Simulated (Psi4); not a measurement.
**OMP2/6-31G(d) (density fitting for correlation, spherical functions) run of CHF3O3S (triflic acid)**

What is the energy change on altering one bond length of CHF3O3S (triflic acid) at OMP2/6-31G* (density fitting for correlation, spherical functions)? 

The calculation is run with Psi4 1.11.

1 further run of the same task is left out (it didn't finish).

**1. The system as given**

CHF3O3S has 9 atoms, charge 0, and is taken as a singlet. As SMILES, `O=S(=O)(O)C(F)(F)F`. The shape is that of a PBE0-D4/def2-TZVP optimisation. This is one conformer, not always the lowest.

Bond lengths: O1–S2 1.422 Å, S2–O3 1.414 Å, S2–O4 1.577 Å, S2–C5 1.848 Å, C5–F6 1.327 Å, C5–F7 1.320 Å, C5–F8 1.319 Å, O4–H9 0.968 Å. Some angles: O1–S2–O3 123.8°, O1–S2–O4 109.3°, O1–S2–C5 106.8°, O3–S2–O4 107.4°, O3–S2–C5 107.2°, O4–S2–C5 99.5°, S2–C5–F6 109.4°, S2–C5–F7 108.8°, S2–C5–F8 110.4°, F6–C5–F7 109.4°.

**2. A single-point energy at OMP2/6-31G(d) (density fitting for correlation, spherical functions)**

Input file chf3o3s.xyz:

```xyz
9
CHF3O3S
O      1.462890    -0.581870     0.985740
S      0.298500    -0.778940     0.194370
O      0.144480    -1.837650    -0.729970
O     -0.972740    -0.777950     1.128120
C      0.003130     0.796730    -0.725230
F     -0.076560     1.801740     0.138180
F      1.014380     1.004120    -1.547510
F     -1.120920     0.723830    -1.412290
H     -0.753170    -0.350000     1.968590
```

Input file run.py:

```python
import psi4

psi4.set_memory(2200000000)
psi4.set_num_threads(1)
psi4.set_output_file('chf3o3s.out', False)

with open('chf3o3s.xyz') as f:
    atoms = ''.join(f.readlines()[2:])
m = psi4.geometry('0 1\n' + atoms + 'symmetry c1\nno_reorient\nno_com')

psi4.set_options({
    'reference': 'rhf',
    'puream': True,
    'e_convergence': 1e-09,
    'd_convergence': 1e-08,
    'scf_type': 'pk',
    'num_frozen_docc': 12,
})

energy_value, wavefunction = psi4.energy('omp2/6-31G*', return_wfn=True)
print(f'total energy {energy_value:.8f} hartree = {energy_value * 27.211386:.5f} eV')
```

On the command line:

```bash
$ python run.py
```

chf3o3s.out:

```text
[...]
  Running in c1 symmetry.
[...]
  Nuclear repulsion =  572.265529984232899
[...]
  Multiplicity = 1
[...]
  Nalpha       = 37
  Nbeta        = 37
[...]
    Number of basis functions: 118
[...]
   @RHF iter   1:  -958.41792180261154    3.13758e-01   7.75318e-03 ADIIS/DIIS
[...]
   @RHF iter  13:  -958.76047349090697   -1.70530e-12   4.75543e-09 DIIS
[...]
    Orbital Energies [Eh]
    ---------------------
    Doubly Occupied:
       1A    -92.274416     2A    -26.389175     3A    -26.386454
       4A    -26.385983     5A    -20.681331     6A    -20.612319
       7A    -20.607534     8A    -11.569889     9A     -9.248045
      10A     -6.934393    11A     -6.933874    12A     -6.932537
      13A     -1.783943    14A     -1.685632    15A     -1.684624
      16A     -1.570683    17A     -1.446698    18A     -1.415776
      19A     -1.057474    20A     -0.949406    21A     -0.880882
      22A     -0.872276    23A     -0.868430    24A     -0.781746
      25A     -0.756457    26A     -0.748506    27A     -0.728098
      28A     -0.718731    29A     -0.706595    30A     -0.706171
      31A     -0.688741    32A     -0.668601    33A     -0.613214
      34A     -0.570437    35A     -0.550770    36A     -0.525740
[...]
  @RHF Final Energy:  -958.76047349090697
   => Energetics <=
    Nuclear Repulsion Energy =            572.2655299842328986
    One-Electron Energy =               -2465.1515459265137906
    Two-Electron Energy =                 934.1255424513739172
    Total Energy =                       -958.7604734909069748
[...]
 Multipole Moments:
 ------------------------------------------------------------------------------------
     Multipole            Electronic (a.u.)      Nuclear  (a.u.)        Total (a.u.)
 ------------------------------------------------------------------------------------
 L = 1.  Multiply by 2.5417464519 to convert [e a0] to [Debye]
 Dipole X            :        -14.6864972           14.1176715           -0.5688258
 Dipole Y            :          4.2879770           -3.4869415            0.8010355
 Dipole Z            :         26.4810661          -25.6933400            0.7877261
 Magnitude           :                                                    1.2592589
[...]
	Warning: cc_lambda option is changed to TRUE
	For this residual convergence, default PCG convergence is:     1.00e-07
[...]
	DF-MP2 Total Energy (a.u.)         :  -960.06376940943539
[...]
	DF-MP2 Total Energy (a.u.)         :  -960.08669655512426
[...]
	DF-OMP2 Total Energy (a.u.)        :  -960.08669655508095
[...]
```

On the terminal:

```text
total energy -960.08669656 hartree = -26125.28969 eV
```

Wall time 55 s (1 thread of Intel Xeon 6975P-C (Granite Rapids), shared host); peak memory 0.55 GiB.

**3. The distorted shape, same level**

Input file chf3o3s.dat:

```
memory 2.2 GB

molecule m {
  0 1
  O      2.93191575    -1.99286738     2.38412572
  S      0.73153755    -2.36527570     0.88865316
  O      0.44048193    -4.36594765    -0.85809629
  O     -1.67075789    -2.36340488     2.65318493
  C      0.00591484     1.50560150    -1.37048608
  F     -0.14467743     3.40479515     0.26112236
  F      1.91690039     1.89751180    -2.92437008
  F     -2.11823181     1.36784046    -2.66884131
  H     -1.25583072    -1.55469658     4.24144304
  units bohr
  symmetry c1
  no_reorient
  no_com
}

set {
  basis 6-31G*
  puream true
  e_convergence 1e-09
  d_convergence 1e-08
  scf_type pk
  num_frozen_docc 12
}

e_tot, wfn = energy("omp2", return_wfn=True)
print_variables()
```

On the command line:

```bash
$ psi4 chf3o3s.dat chf3o3s.out -n 1
```

chf3o3s.out:

```text
[...]
  Running in c1 symmetry.
[...]
  Nuclear repulsion =  532.670547651847414
[...]
  Multiplicity = 1
[...]
  Nalpha       = 37
  Nbeta        = 37
[...]
    Number of basis functions: 118
[...]
   @RHF iter   1:  -958.33565119011234   -1.08038e-01   7.70148e-03 DIIS/ADIIS
[...]
   @RHF iter  13:  -958.68609564830069   -1.46656e-11   8.74507e-09 DIIS
[...]
    Orbital Energies [Eh]
    ---------------------
    Doubly Occupied:
       1A    -92.270268     2A    -26.385164     3A    -26.384647
       4A    -26.383935     5A    -20.679436     6A    -20.613898
       7A    -20.609852     8A    -11.582734     9A     -9.242442
      10A     -6.928239    11A     -6.927910    12A     -6.926693
      13A     -1.774107    14A     -1.677974    15A     -1.677204
      16A     -1.562369    17A     -1.442044    18A     -1.412033
      19A     -0.997605    20A     -0.929871    21A     -0.862723
      22A     -0.862533    23A     -0.842917    24A     -0.780581
      25A     -0.740600    26A     -0.739863    27A     -0.730232
      28A     -0.724660    29A     -0.701047    30A     -0.700852
      31A     -0.683904    32A     -0.664436    33A     -0.605007
      34A     -0.568657    35A     -0.546045    36A     -0.525615
[...]
  @RHF Final Energy:  -958.68609564830069
   => Energetics <=
    Nuclear Repulsion Energy =            532.6705476518474143
    One-Electron Energy =               -2386.4695114192663823
    Two-Electron Energy =                 895.1128681191183887
    Total Energy =                       -958.6860956483006930
[...]
 Multipole Moments:
 ------------------------------------------------------------------------------------
     Multipole            Electronic (a.u.)      Nuclear  (a.u.)        Total (a.u.)
 ------------------------------------------------------------------------------------
 L = 1.  Multiply by 2.5417464519 to convert [e a0] to [Debye]
 Dipole X            :        -21.5362963           20.9832978           -0.5529985
 Dipole Y            :         40.8801838          -40.1119314            0.7682525
 Dipole Z            :          5.1196291           -4.3181093            0.8015199
 Magnitude           :                                                    1.2403440
[...]
	Warning: cc_lambda option is changed to TRUE
	For this residual convergence, default PCG convergence is:     1.00e-07
[...]
	DF-MP2 Total Energy (a.u.)         :  -960.01179127435751
[...]
	DF-MP2 Total Energy (a.u.)         :  -960.03714877740151
[...]
	DF-OMP2 Total Energy (a.u.)        :  -960.03714877746063
[...]
```

Run time: 53 s. Hardware: 1 thread of Intel Xeon 6975P-C (Granite Rapids), shared host; peak memory 0.56 GiB.

**4. Outcome**

At OMP2/6-31G* (density fitting for correlation, spherical functions), 12 core orbitals frozen:

| quantity | value |
| --- | --- |
| first shape: total energy | -960.08670 Eh |
| first shape: HOMO energy (Hartree–Fock orbitals) | -14.00 eV |
| first shape: LUMO energy (Hartree–Fock orbitals) | 4.59 eV |
| first shape: HOMO–LUMO gap (Hartree–Fock orbitals) | 18.59 eV |
| first shape: correlation energy (12 core orbitals frozen) | -1326.2 mEh |
| distorted shape: total energy | -960.03715 Eh |
| distorted shape: HOMO energy (Hartree–Fock orbitals) | -11.80 eV |
| distorted shape: LUMO energy (Hartree–Fock orbitals) | 1.12 eV |
| distorted shape: HOMO–LUMO gap (Hartree–Fock orbitals) | 12.92 eV |
| distorted shape: correlation energy (12 core orbitals frozen) | -1351.1 mEh |
| energy change with the S2–C5 bond stretched from 1.848 to 2.403 Å | 1.348 eV |

What this shows: With the S2–C5 bond stretched from 1.848 to 2.403 Å the energy rises by 1.35 eV (31 kcal/mol). The first shape isn't relaxed at this level, so the change isn't measured from a minimum. With no_com the log's rotational constants are taken about the origin, not the centre of mass, so they aren't the molecule's.
